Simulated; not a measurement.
# K4Ru: a trial structure relaxed, part 2 of 4

The task: take a trial cell of K4Ru to zero force and stress.

DFT PBE, scalar-relativistic, plane waves, PAW. Earlier steps stand in the parts before.

### Step 4. Spin check on a coarse mesh

input.yaml

```yaml
crystal:
  lattice:
    - [6.2372031829, 0.0, 0.0]
    - [0.0, 6.2372031829, 0.0]
    - [0.0, 0.0, 6.2372031829]
  atoms:
    - { symbol: K, position: [0.0, 0.5, 0.5] }
    - { symbol: K, position: [0.5, 0.0, 0.5] }
    - { symbol: K, position: [0.5, 0.5, 0.0] }
    - { symbol: K, position: [0.0, 0.0, 0.0] }
    - { symbol: Ru, position: [0.5, 0.5, 0.5], spin: 1.0 }
basis:
  ecutwfc: 420
kpoints:
  mp_grid: { grid: [4, 4, 4] }
hamiltonian:
  xc: pbe
scf:
  occupations: { method: gaussian, width: 0.1 }
  lower_state_search: "off"
output:
  forces: true
  stress: true
  eigenvalues: true
  populations: true
magnetization:
  spin_polarized: true
```

Run with:

```console
$ dft run input.yaml --threads 1 --pin off --max-ram 2048MiB --backend cpu --events-out ev --progress --plain --runs-dir out
```

The log of the run, cut to the lines that bear on the results:

```text
[...]
SCF converged after 22 iterations
Magnetization: 1.8835 μB (26.9418 up, 25.0582 down)
Absolute magnetization: 2.1856 μB (∫|ρ↑−ρ↓|, with the PAW one-centre terms)
Spin contamination: 0.1107 ħ² per cell (⟨S²⟩ above its minimum at these occupations)
[...]
        0.000000       1.037353       0.000000
        0.000000       0.000000       1.037353
  P = ⅓ Tr σ = 1.0374 GPa (10.374 kbar)
--- Band table (eV; the first three rows and the last of 20) ---
[...]
--- Löwdin populations: 5 sites ---
  site symbol       q [e]    m [muB]
     0      K      8.6392    -0.0415
     1      K      8.6392    -0.0415
     2      K      8.6392    -0.0415
     3      K      8.8457     0.0453
     4     Ru     16.8749     2.0333
  spilling = 0.006960 (of n_electrons = 52.000000)
```

Wall time 19 s (1 thread of Arm Neoverse V1, shared host); peak memory 0.5 GiB.

Per atom:

| atom | moment in the atom's sphere (μB) | Löwdin electrons |
| --- | --- | --- |
| K1 | 0.01 | 8.64 |
| K2 | 0.01 | 8.64 |
| K3 | 0.01 | 8.64 |
| K4 | 0.01 | 8.85 |
| Ru5 | 1.76 | 16.87 |

The Löwdin counts miss 0.36 of the 52 electrons, which the atomic orbitals do not span, so they are no charges.

The same cell is solved with trial moments on Ru. The largest site moment that stays is 1.76 μB and the cell's total 1.88 μB. The workflow keeps spin only above 0.25 μB on a site, so spin is kept from here on.

### Step 5. Full relaxation

The end of the coarse run is made exact in the group found at a tolerance of 0.06 Å and reduced to its primitive cell.

input.yaml

```yaml
crystal:
  lattice:
    - [6.2372031829, 0.0, 0.0]
    - [0.0, 6.2372031829, 0.0]
    - [0.0, 0.0, 6.2372031829]
  atoms:
    - { symbol: K, position: [0.0, 0.5, 0.5] }
    - { symbol: K, position: [0.5, 0.0, 0.5] }
    - { symbol: K, position: [0.5, 0.5, 0.0] }
    - { symbol: K, position: [0.0, 0.0, 0.0] }
    - { symbol: Ru, position: [0.5, 0.5, 0.5], spin: 1.94 }
basis:
  ecutwfc: 420
kpoints:
  mp_grid: { grid: [6, 6, 6] }
hamiltonian:
  xc: pbe
scf:
  occupations: { method: gaussian, width: 0.1 }
output:
  forces: true
  stress: true
  eigenvalues: true
  populations: true
  write_density: true
  write_potential: true
  elf: true
  volumetric_format: npy
magnetization:
  spin_polarized: true
relax:
  adjacent_minimum: "off"
  f_tol: 0.01
  max_steps: 80
  cell: { stress_tol: 0.05 }
```

Run with:

```console
$ dft run input.yaml --threads 1 --pin off --max-ram 2048MiB --backend cpu --events-out ev --progress --plain --runs-dir out
```

The log of the run:

```text
Warning: RAYON_NUM_THREADS=1 ignored (pool sized by the plan → 1); use --threads N
[... 9 set-up lines as earlier in the session ...]
Crystal: 5 atoms, lattice volume = 242.644 Å³
Basis set: ecut = 420 eV, 4729 PW (Γ), exchange–correlation on 90×90×90 points (8 copies of the dense FFT grid, shifted against one another)
Bands: 33, of which v1, the nominal top of the filled ones, is band 26 counted from 1 (25 counted from 0)
[... 1 set-up line as earlier in the session ...]
Space group: Pm-3m (ITA 221), of the structure as read, at distance tolerance 6.2e-5 Å
Magnetic group: BNS 221.92 (UNI 1594), of the structure as read, at distance tolerance 6.2e-5 Å
k-points: 20 of 216
[... 5 set-up lines as earlier in the session ...]
Initial density: superposition of atomic densities (chi_scale 0.1, normalization cell, long waves kept (reshape's long-wave potential 0.01 eV rms))
Starting moments: Σ|m| = 1.94 μB on 1 of 5 sites
[... 2 set-up lines as earlier in the session ...]
SCF iter   1: F=—  HF=-12026.961536 eV  |F-HF|=—  |Δ(HF+E_count)|=         —  Δρ=3.50e-2 (↑3.50e-2 ↓3.28e-2)  dr2=2.15e1  dr2_m=3.48e-2  M=1.904 μB ∫|m|=2.418 μB  β_m=0.30  ethr=3.10e-3  ⟨swp⟩=7.1  Hψ=5641  notcnv=0
Mixer restart at iter 1: flushing history
preconditioner: auto → Kerker (q_TF=auto, 2.111 Å⁻¹)  [metal: Δε(μ)=0.003 eV  Ē_g=2.247 eV  σ=0.100 eV  W_gap=0.02  n_scr=32 (ndim 8)  ℏωp=8.3 eV  f_vac=0.000  D(μ)=12.63/eV (n_scr^D=122)]
spin=Collinear: Kerker preconditioning applied to the charge; magnetization (m = ρ↑ − ρ↓) channel mixes plain (no charge-response kernel on spin).
SCF iter   2: F=—  HF=-12025.595117 eV  |F-HF|=—  |Δ(HF+E_count)|=    1.37e0  Δρ=1.68e-2 (↑9.08e-3 ↓1.68e-2)  dr2=2.21e0  dr2_m=1.08e-1  M=1.970 μB ∫|m|=2.401 μB  β_m=0.36  ethr=3.10e-3  ⟨swp⟩=3.2  Hψ=3289  notcnv=0  defer=46
SCF iter   3: F=—  HF=-12025.123491 eV  |F-HF|=—  |Δ(HF+E_count)|=   4.72e-1  Δρ=1.18e-2 (↑4.58e-3 ↓1.18e-2)  dr2=1.88e-1  dr2_m=7.88e-2  M=1.924 μB ∫|m|=2.313 μB  β_m=0.68  ethr=3.10e-3  ⟨swp⟩=2.3  Hψ=2014  notcnv=0  defer=48
SCF iter   4: F=—  HF=-12025.529095 eV  |F-HF|=—  |Δ(HF+E_count)|=         —  Δρ=3.49e-3 (↑1.02e-3 ↓3.49e-3)  dr2=1.16e-1  dr2_m=5.70e-3  M=1.802 μB ∫|m|=2.141 μB  β_m=0.68  ethr=3.61e-4  ⟨swp⟩=2.0  Hψ=2746  notcnv=0  defer=54
Mixer restart at iter 4: flushing history
SCF iter   5: F=—  HF=-12025.577657 eV  |F-HF|=—  |Δ(HF+E_count)|=   4.86e-2  Δρ=1.45e-3 (↑1.13e-3 ↓1.45e-3)  dr2=4.42e-2  dr2_m=1.35e-3  M=1.782 μB ∫|m|=2.122 μB  β_m=0.84  ethr=2.23e-4  ⟨swp⟩=2.0  Hψ=1673  notcnv=0  defer=54
SCF iter   6: F=—  HF=-12025.571620 eV  |F-HF|=—  |Δ(HF+E_count)|=   6.04e-3  Δρ=6.82e-4 (↑6.82e-4 ↓5.62e-4)  dr2=1.07e-2  dr2_m=2.07e-4  M=1.794 μB ∫|m|=2.132 μB  β_m=0.85  ethr=8.50e-5  ⟨swp⟩=1.9  Hψ=1555  notcnv=0  defer=54
SCF iter   7: F=—  HF=-12025.568904 eV  |F-HF|=—  |Δ(HF+E_count)|=   2.72e-3  Δρ=1.28e-3 (↑2.15e-4 ↓1.28e-3)  dr2=9.71e-3  dr2_m=8.92e-4  M=1.833 μB ∫|m|=2.185 μB  β_m=0.93  ethr=2.06e-5  ⟨swp⟩=2.0  Hψ=1565  notcnv=0  defer=55
SCF iter   8: F=—  HF=-12025.571617 eV  |F-HF|=—  |Δ(HF+E_count)|=   2.71e-3  Δρ=2.58e-4 (↑2.58e-4 ↓1.99e-4)  dr2=3.05e-4  dr2_m=7.34e-5  M=1.846 μB ∫|m|=2.198 μB  β_m=0.96  ethr=1.87e-5  ⟨swp⟩=2.0  Hψ=1581  notcnv=0  defer=54
SCF iter   9: F=—  HF=-12025.571756 eV  |F-HF|=—  |Δ(HF+E_count)|=   1.39e-4  Δρ=1.36e-4 (↑1.02e-4 ↓1.36e-4)  dr2=8.67e-5  dr2_m=2.13e-5  M=1.855 μB ∫|m|=2.211 μB  β_m=0.98  ethr=5.86e-7  ⟨swp⟩=2.0  Hψ=2490  notcnv=0  defer=51
SCF iter  10: F=—  HF=-12025.571792 eV  |F-HF|=—  |Δ(HF+E_count)|=   3.61e-5  Δρ=2.90e-5 (↑2.90e-5 ↓1.96e-5)  dr2=9.71e-6  dr2_m=4.14e-7  M=1.861 μB ∫|m|=2.218 μB  β_m=0.99  ethr=1.67e-7  ⟨swp⟩=2.1  Hψ=1578  notcnv=0  defer=51
SCF iter  11: F=—  HF=-12025.571792 eV  |F-HF|=—  |Δ(HF+E_count)|=   8.91e-9  Δρ=2.26e-5 (↑8.66e-6 ↓2.26e-5)  dr2=5.69e-6  dr2_m=1.49e-7  M=1.862 μB ∫|m|=2.220 μB  β_m=1.00  ethr=1.87e-8  ⟨swp⟩=2.4  Hψ=1993  notcnv=0  defer=51
SCF iter  12: F=—  HF=-12025.571791 eV  |F-HF|=—  |Δ(HF+E_count)|=   2.95e-7  Δρ=6.57e-6 (↑1.38e-6 ↓6.57e-6)  dr2=3.91e-7  dr2_m=1.84e-8  M=1.862 μB ∫|m|=2.220 μB  β_m=1.00  ethr=1.09e-8  ⟨swp⟩=2.0  Hψ=1483  notcnv=0  defer=51
SCF iter  13: F=—  HF=-12025.571791 eV  |F-HF|=—  |Δ(HF+E_count)|=   1.41e-8  Δρ=1.06e-6 (↑4.66e-7 ↓1.06e-6)  dr2=1.11e-8  dr2_m=5.04e-10  M=1.862 μB ∫|m|=2.220 μB  β_m=1.00  ethr=7.52e-10  ⟨swp⟩=2.0  Hψ=1566  notcnv=0  defer=51
SCF iter  14: F=-12025.571791 eV  HF=-12025.571791 eV  |F-HF|=8.26e-9  |Δ(HF+E_count)|=  2.80e-10  Δρ=1.28e-6 (↑1.95e-7 ↓1.28e-6)  dr2=1.11e-8  dr2_m=9.28e-10  M=1.862 μB ∫|m|=2.220 μB  ethr=2.13e-11  ⟨swp⟩=12.0  Hψ=8416  notcnv=0
SCF 1 converged in 14 iterations: F = -12025.571791 eV  dr2 = 1.11e-8
relax step   1: F+E_penalty+E_count = -12025.57179136 eV  Δ(F+E_penalty+E_count) = +0.000e0 eV  max|allowed force component| = 1.419e-28 eV/Å  Δτ_max = 0.0000 Å  P = +1.054 GPa  Ω = 242.644 Å³  (14 SCF iters, dr2 threshold 1.00e-7 eV, accepted)
[... 18 lines left out ...]
relax step   2: F+E_penalty+E_count = -12025.61417096 eV  Δ(F+E_penalty+E_count) = -4.238e-2 eV  max|allowed force component| = 4.754e-29 eV/Å  Δτ_max = 0.0000 Å  P = +0.815 GPa  Ω = 249.972 Å³  energy of the carried Pulay correction = -2.730e-4 eV  (9 SCF iters, dr2 threshold 5.00e-7 eV, accepted)
[... 17 lines left out ...]
relax step   3: F+E_penalty+E_count = -12025.68780218 eV  Δ(F+E_penalty+E_count) = -7.363e-2 eV  max|allowed force component| = 1.251e-28 eV/Å  Δτ_max = 0.0000 Å  P = +0.066 GPa  Ω = 278.567 Å³  energy of the carried Pulay correction = -1.265e-3 eV  (11 SCF iters, dr2 threshold 5.00e-7 eV, accepted)
[... 14 lines left out ...]
relax step   4: F+E_penalty+E_count = -12025.68833735 eV  Δ(F+E_penalty+E_count) = -5.352e-4 eV  max|allowed force component| = 2.469e-28 eV/Å  Δτ_max = 0.0000 Å  P = +0.005 GPa  Ω = 281.412 Å³  energy of the carried Pulay correction = -1.358e-3 eV  (9 SCF iters, dr2 threshold 1.10e-8 eV, accepted)
[... 18 lines left out ...]
relax step   5: F+E_penalty+E_count = -12025.69006277 eV  Δ(F+E_penalty+E_count) = -1.725e-3 eV  max|allowed force component| = 1.950e-28 eV/Å  Δτ_max = 0.0000 Å  P = +0.014 GPa  Ω = 281.412 Å³  stress off target by 1.37e-2 GPa  SCF on the basis re-selected at this cell (its energy is not comparable with the rows above)  (13 SCF iters)
basis re-selected at this cell: Δ(F+E_penalty+E_count) = -1.725e-3 eV, ΔP = +0.009 GPa vs the last step (what re-selecting the basis moved, of the pressure what is left beyond the Pulay correction that the steps carried, after the strain that the cell walked since its last selection, with what the two solves' SCF thresholds leave and, on support functions, any second-order correction that the steps lacked; it is no measure of the basis error at this ecutwfc). This SCF's stress stands 1.37e-2 GPa from its target on what of the cell is left free (relax.cell.stress_tol is 5.00e-2 GPa) and its largest allowed force component is 1.95e-28 eV/Å (relax.f_tol is 1.00e-2 eV/Å): within both
SCF converged after 13 iterations
Magnetization: 1.9976 μB (26.9988 up, 25.0012 down)
Absolute magnetization: 2.4349 μB (∫|ρ↑−ρ↓|, with the PAW one-centre terms)
Spin contamination: 0.1393 ħ² per cell (⟨S²⟩ above its minimum at these occupations)
Per-site moments (μB) at R_I (Å): [(0.0068973993726859925, 1.3515796810527767), (0.006897399372685442, 1.3515796810527767), (0.00689739937268466, 1.3515796810527767), (0.0013559916832535945, 1.9114223155727388), (1.9826245531718718, 1.3515796810527767)]
Free energy (F): -12025.690063 eV
Harris-Foulkes:  -12025.690063 eV  (|F-HF|=1.27e-11)
Internal energy: -12025.673760 eV  (E = F + TS)
E sigma→0 (E₀):  -12025.681912 eV
Entropy (-TS):   -0.016303 eV (-3.261 meV/atom)
Fermi energy:    2.825464 eV
--- Per-component energies (eV) ---
  E_band       = -872.417137
  E_kinetic    = 1528.102627
  E_local      = -6159.342256  (includes V_loc(G=0)·N_el)
  E_nonlocal   = 402.013422
  E_hartree    = 2294.187980
  E_xc         = -724.176582
  E_vxc        = -889.070179  (∫ρ·V_xc dr)
  E_paw        = -6591.519014  (= ΣΔE_a)
  E_vpaw       = -342.496681  (= ΣTr[D̂ρ^β])
  E_aug_tail   = -0.000196  (compensation charges beyond the density's cutoff)
  E_ewald      = -2774.939740
  E_smearing   = -0.016303  (= −TS)
  E_closure    = -0.000000  (closes the sum)
  Σ components = -12025.690063   (vs F -12025.690063, Δ=0.00e0)
--- Forces (eV/Å), atoms counted from 1 ---
  atom   1  K      0.00000000    -0.00000000     0.00000000
  atom   2  K     -0.00000000     0.00000000     0.00000000
  atom   3  K      0.00000000     0.00000000     0.00000000
  atom   4  K      0.00000000     0.00000000    -0.00000000
  atom   5  Ru     0.00000000     0.00000000    -0.00000000
  max |Σ_I F_I| component: 2.03e-28 eV/Å
--- Stress (GPa, compression-positive) ---
        0.013748       0.000000      -0.000000
        0.000000       0.013748       0.000000
       -0.000000       0.000000       0.013748
  P = ⅓ Tr σ = 0.0137 GPa (0.137 kbar)
--- Band table (eV; the first three rows and the last of 40) ---
  k-point 0 ↑: bands = ["-69.2675", "-39.3654", "-39.3654", "-39.3654", "-29.4522", "-28.5394", "-28.5345", "-28.5345", "-12.9332", "-12.9332", "-12.9332", "-12.0749", "-12.0749", "-12.0749", "-12.0552", "-12.0552", "-12.0552", "-11.9940", "-11.9940", "-11.9940", "0.2913", "0.9368", "0.9368", "1.6193", "1.6193", "1.6193", "2.7739", "4.1680", "4.1680", "4.3323", "4.3323", "4.3323", "5.8868"]
[... 3 lines left out ...]
--- Relaxed structure (4 steps of the walk, 4 accepted, 1 SCFs on fresh bases) ---
  F+E_penalty+E_count = -12025.69006277 eV   max|allowed force component| = 1.950e-28 eV/Å   (the final SCF, on the basis selected at the relaxed cell)
  cell:  # Å, volume = 281.4123 Å³
    - [6.553113605104373, 3.723840717340919e-33, 2.0543252740130515e-33]
    - [6.805328628360496e-33, 6.553113605104373, 3.2098832406453932e-34]
    - [2.182720603638867e-33, 1.6049416203226966e-34, 6.553113605104373]
  atoms:
    - { symbol: K, position: [-4.5030564752948e-37, 0.49999999999999994, 0.49999999999999994] }
    - { symbol: K, position: [0.49999999999999994, 8.041172322705844e-38, 0.49999999999999994] }
    - { symbol: K, position: [0.49999999999999994, 0.49999999999999994, 1.1257641256568903e-37] }
    - { symbol: K, position: [8.362819243774628e-37, -3.2164689323017973e-37, -2.8948220344689706e-37] }
    - { symbol: Ru, position: [0.49999999999999994, 0.49999999999999994, 0.49999999999999994] }
--- Löwdin populations: 5 sites ---
  site symbol       q [e]    m [muB]
     0      K      8.6503    -0.0603
     1      K      8.6503    -0.0603
     2      K      8.6503    -0.0603
     3      K      8.9112     0.0369
     4     Ru     16.8157     2.2254
  spilling = 0.006196 (of n_electrons = 52.000000)
```

It took 2.5 min on 1 thread of Arm Neoverse V1, shared host; peak memory 0.65 GiB.

Step by step:

```csv
step,E - E(step 1) (eV/cell),largest force component (eV/Å),pressure (GPa),volume (Å³)
1,0.0000,0.0000,1.05,242.64
2,-0.0424,0.0000,0.81,249.97
3,-0.1160,0.0000,0.07,278.57
4,-0.1165,0.0000,0.00,281.41
5,-0.1183,0.0000,0.01,281.41
```

Step 1 is the start. Step 5 repeats the geometry before it on a plane-wave basis chosen anew for that cell, so its energy need not be comparable with the rows above.

|  | before | after | change |
| --- | --- | --- | --- |
| a (Å) | 6.237 | 6.553 | +5.1 % |
| b (Å) | 6.237 | 6.553 | +5.1 % |
| c (Å) | 6.237 | 6.553 | +5.1 % |
| volume (Å³/atom) | 48.53 | 56.28 | +16.0 % |
| shortest distance (Å) | 3.119 | 3.277 | +5.1 % |
| space group (0.01 Å) | Pm-3m | Pm-3m | same |

Forces and stress were held to the start's 48 operations: a distortion of lower symmetry was not tested.

Per atom:

| atom | moment in the atom's sphere (μB) | Löwdin electrons |
| --- | --- | --- |
| K1 | 0.01 | 8.65 |
| K2 | 0.01 | 8.65 |
| K3 | 0.01 | 8.65 |
| K4 | 0.00 | 8.91 |
| Ru5 | 1.98 | 16.82 |

The Löwdin counts miss 0.32 of the 52 electrons, which the atomic orbitals do not span, so they are no charges.

Density in a lattice plane of the grid's cell (edges 6.55 and 6.55 Å, at 0.500 of the third edge), which holds K and Ru.

Ten even steps from ' ' (0.01 e/Å³) to '@' (9.99 e/Å³):
```
                    ::------::                  
                      ......                    
                                                
                                                
                                                
                                                
                                                
::..                ..::--::..                ..
----::            ..==##%%##==..            ::--
====::..          ..++@@@@@@++..          ..::==
----::            ..==##%%##==..            ::--
::..                ..::--::..                ..
                                                
                                                
                                                
                                                
                                                
                      ......                    
                    ::------::                  
                  ..::======::..                
```
Columns run along the first of these edges and rows up along the second, over one cell in 24 and 20 even steps from the bottom left corner. Atoms in the plane (fractional): K at (1.00, 0.50), K at (0.50, 0.00), Ru at (0.50, 0.50).

ELF in the same plane.

Ten even steps from ' ' (0.03) to '@' (0.87):
```
====--::..    ..++@@@@@@%%@@@@@@++..    ..::--==
------::..      ::**@@@@@@@@@@**::      ..::----
............      ..==**##**==..      ..........
        ........        ..        ........      
          ..----::....      ....::----..        
::..      ..--==----::......::----==--..      ..
%%##++::    ::--------::::::--------::    ::++##
@@@@@@**..  ..::::--++******++--::::..  ..**@@@@
%%@@@@%%--    ..::==####**####==::..    --%%@@@@
**%%@@@@==    ....==**++--++**==....    ==@@@@%%
%%@@@@%%--    ..::==####**####==::..    --%%@@@@
@@@@@@**..  ..::::--++******++--::::..  ..**@@@@
%%##++::    ::--------::::::--------::    ::++##
::..      ..--==----::......::----==--..      ..
          ..----::....      ....::----..        
        ........        ..        ........      
............      ..==**##**==..      ..........
------::..      ::**@@@@@@@@@@**::      ..::----
====--::..    ..++@@@@@@%%@@@@@@++..    ..::--==
====--::..    ..**@@@@%%**%%@@@@**..    ..::--==
```
Columns run along the first of these edges and rows up along the second, over one cell in 24 and 20 even steps from the bottom left corner. Atoms in the plane (fractional): K at (1.00, 0.50), K at (0.50, 0.00), Ru at (0.50, 0.50).

Both are smooth fields of the valence electrons: close to the nuclei they are not physical.

Spin density (up less down) in a lattice plane of the grid's cell (edges 6.55 and 6.55 Å, at 0.500 of the third edge), which holds K and Ru.

Values in e/Å³, 12 rows by 12 columns:
```
0.00 0.00 0.00 0.00 0.00 0.00 0.01 0.00 0.00 0.00 0.00 0.00
0.00 0.00 0.00 0.00 0.00 0.00 0.01 0.00 0.00 0.00 0.00 0.00
0.00 0.00 0.00 0.00 0.00 0.02 0.04 0.02 0.00 0.00 0.00 0.00
0.00 0.00 0.00 0.00 0.01 0.07 0.20 0.07 0.01 0.00 0.00 0.00
0.00 0.00 0.00 0.02 0.07 0.21 0.98 0.21 0.07 0.02 0.00 0.00
0.00 0.01 0.01 0.04 0.20 0.98 0.87 0.98 0.20 0.04 0.01 0.01
0.00 0.00 0.00 0.02 0.07 0.21 0.98 0.21 0.07 0.02 0.00 0.00
0.00 0.00 0.00 0.00 0.01 0.07 0.20 0.07 0.01 0.00 0.00 0.00
0.00 0.00 0.00 0.00 0.00 0.02 0.04 0.02 0.00 0.00 0.00 0.00
0.00 0.00 0.00 0.00 0.00 0.00 0.01 0.00 0.00 0.00 0.00 0.00
0.00 0.00 0.00 0.00 0.00 0.00 0.01 0.00 0.00 0.00 0.00 0.00
0.00 0.00 0.00 0.00 0.00 0.00 0.00 0.00 0.00 0.00 0.00 0.00
```
Columns run along the first of these edges and rows up along the second, over one cell in 12 and 12 even steps from the bottom left corner. Atoms in the plane (fractional): K at (1.00, 0.50), K at (0.50, 0.00), Ru at (0.50, 0.50).

The highest ELF values outside the cores: 0.51 between the atoms, 1.9 Å from Ru.

(Continued in part 3 of 4.)
